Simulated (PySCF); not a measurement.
**doublet [BHOF2]+: levels of theory compared**

We compute a comparison of 6 runs (UHF/STO-3G, UHF/3-21G, U-wB97M-V/def2-SVPD, U-wB97X/def2-SVPD, UM06-2X/def2-SVPD, USCS-MP2/def2-SVPD) of doublet [BHOF2]+. 

Program for the calculation: PySCF 2.14.0.

1 further run of the same task is left out (set aside as unsound or not needed).

### Step 1. The molecule

The species is [BHOF2]+ (5 atoms), meant as a doublet with charge +1. As SMILES of the parent species, `OB(F)F`. The coordinates come from a PBE0-D4/def2-TZVP relaxation. That shape belongs to the parent species and isn't relaxed for this state.

Bond lengths: O1–B2 1.345 Å, B2–F3 1.317 Å, B2–F4 1.327 Å, O1–H5 0.960 Å. Angles: O1–B2–F3 119.5°, O1–B2–F4 122.2°, F3–B2–F4 118.3°, B2–O1–H5 113.5°.

### Step 2. The energy at UHF/STO-3G (run 1)

File start.xyz:

```xyz
5

O      0.038630     1.000750     0.174310
B      0.105760    -0.342460     0.137210
F      0.731030    -0.986880     1.100700
F     -0.439530    -1.051930    -0.843330
H     -0.435890     1.380520    -0.568880
```

File run.py:

```python
from pyscf import gto, scf

mol = gto.Mole()
mol.atom = 'start.xyz'
mol.verbose = 4
mol.spin = 1
mol.max_memory = 1860
mol.charge = 1
mol.basis = 'sto-3g'
mol.build()

calc0 = scf.UHF(mol)
calc0.conv_tol = 1e-10
calc0.kernel()
if not calc0.converged:
    calc0 = calc0.newton().run(calc0.mo_coeff, calc0.mo_occ)

e_tot = calc0.e_tot
print(f'total energy: {e_tot:.8f} hartree')
```

The run is started by

```sh
$ OMP_NUM_THREADS=1 python run.py
```

The program printed:

```text
PySCF version 2.14.0

[INPUT] num. atoms = 5
[INPUT] num. electrons = 31
[INPUT] charge = 1
[INPUT] spin (= nelec alpha-beta = 2S) = 1
[INPUT] symmetry False subgroup None
[INPUT] Mole.unit = angstrom
[INPUT] Symbol           X                Y                Z      unit          X                Y                Z       unit  Magmom
[INPUT]  1 O      0.038630000000   1.000750000000   0.174310000000 AA    0.073000120192   1.891143419158   0.329398160773 Bohr   0.0
[INPUT]  2 B      0.105760000000  -0.342460000000   0.137210000000 AA    0.199857434934  -0.647155608619   0.259289321552 Bohr   0.0
[INPUT]  3 F      0.731030000000  -0.986880000000   1.100700000000 AA    1.381446488841  -1.864932917811   2.080021545309 Bohr   0.0
[INPUT]  4 F     -0.439530000000  -1.051930000000  -0.843330000000 AA   -0.830591323530  -1.987859602214  -1.593662732629 Bohr   0.0
[INPUT]  5 H     -0.435890000000   1.380520000000  -0.568880000000 AA   -0.823712720437   2.608804709485  -1.075027397743 Bohr   0.0

[... 84 lines left out ...]
converged SCF energy = -294.699063911848  <S^2> = 0.75981745  2S+1 = 2.0097935
total energy: -294.69906391 hartree
```

Run time: 0.52 s. Hardware: 1 thread of Arm Neoverse V2, shared host; peak memory 0.1 GiB.

### Step 3. The energy at UHF/3-21G (run 2)

File input.py:

```python
from pyscf import gto, scf

mol = gto.M(
    atom='''
O        0.038630       1.000750       0.174310
B        0.105760      -0.342460       0.137210
F        0.731030      -0.986880       1.100700
F       -0.439530      -1.051930      -0.843330
H       -0.435890       1.380520      -0.568880
''',
    max_memory=1860,
    spin=1,
    verbose=3,
    basis='3-21g',
    charge=1,
)

mf = scf.UHF(mol)
mf.conv_tol = 1e-10
mf.kernel()
if not mf.converged:
    mf = mf.newton().run(mf.mo_coeff, mf.mo_occ)

e_final = mf.e_tot
print('E = %.10f Eh' % e_final)
```

The run is started by

```sh
$ OMP_NUM_THREADS=1 python input.py
```

The program printed:

```text
converged SCF energy = -297.116131627224  <S^2> = 0.75478535  2S+1 = 2.0047796
E = -297.1161316272 Eh
```

Run time: 0.56 s. Hardware: 1 thread of Arm Neoverse V2, shared host; peak memory 0.1 GiB.

Runs 3 to 5 aren't shown in full; the table further down has their settings and results.

### Step 4. The energy at USCS-MP2/def2-SVPD (run 6)

File input.py:

```python
from pyscf import gto, mp

molecule = gto.M(
    atom=[
    ('O', (0.038630, 1.000750, 0.174310)),
    ('B', (0.105760, -0.342460, 0.137210)),
    ('F', (0.731030, -0.986880, 1.100700)),
    ('F', (-0.439530, -1.051930, -0.843330)),
    ('H', (-0.435890, 1.380520, -0.568880)),
],
    basis='def2-svpd',
    verbose=3,
    charge=1,
    max_memory=1860,
    spin=1,
)

hf = molecule.UHF()
hf.conv_tol = 1e-10
hf.kernel()
if not hf.converged:
    hf = hf.newton().run(hf.mo_coeff, hf.mo_occ)

pt = mp.MP2(hf, frozen=4).run()
etot = hf.e_tot + 1.2 * pt.e_corr_os + pt.e_corr_ss / 3
print(f'total energy: {etot:.8f} hartree')
```

The run is started by

```sh
$ OMP_NUM_THREADS=1 python input.py
```

The program printed:

```text
converged SCF energy = -298.50739044086  <S^2> = 0.75618588  2S+1 = 2.0061763
E(UMP2) = -299.113727113614  E_corr = -0.606336672753679
E(SCS-UMP2) = -299.091916580144  E_corr = -0.584526139284071
total energy: -299.09191658 hartree
```

It took 3.6 s on 1 thread of Arm Neoverse V2, shared host; peak memory 0.26 GiB.

### Step 5. All runs side by side

```tsv
run	level	integration grid	nlc grid	energy (Eh)	HOMO energy (eV)	LUMO energy (eV)	⟨S²⟩	wall time
1	UHF/STO-3G	–	–	-294.699064	-19.67	-7.42	0.760	0.52 s
2	UHF/3-21G	–	–	-297.116132	-23.98	-10.72	0.755	0.56 s
3	U-wB97M-V/def2-SVPD	5	1	-299.740361	-21.79	-14.61	0.755	2 min
4	U-wB97X/def2-SVPD	5	–	-299.746725	-21.76	-14.57	0.756	39 s
5	UM06-2X/def2-SVPD	5	–	-299.712002	-21.17	-15.57	0.755	94 s
6	USCS-MP2/def2-SVPD	–	–	-299.091917	-24.53	-10.67	0.756	3.6 s
```

### Step 6. Outcome

| quantity | value |
| --- | --- |
| run 6: total energy | -299.09192 Eh |
| run 6: HOMO energy (Hartree–Fock orbitals) (highest over α and β) | -24.53 eV |
| run 6: LUMO energy (Hartree–Fock orbitals) (lowest over α and β) | -10.67 eV |
| run 6: correlation energy (4 core orbitals frozen) | -584.5 mEh |
| run 6: ⟨S²⟩ of the reference determinant | 0.756 |

**Reading.** Totals of different functionals can't be ranked against each other. In run 1 the basis is minimal, so the values are rough. All runs together took 4.3 min, the longest 2 min.
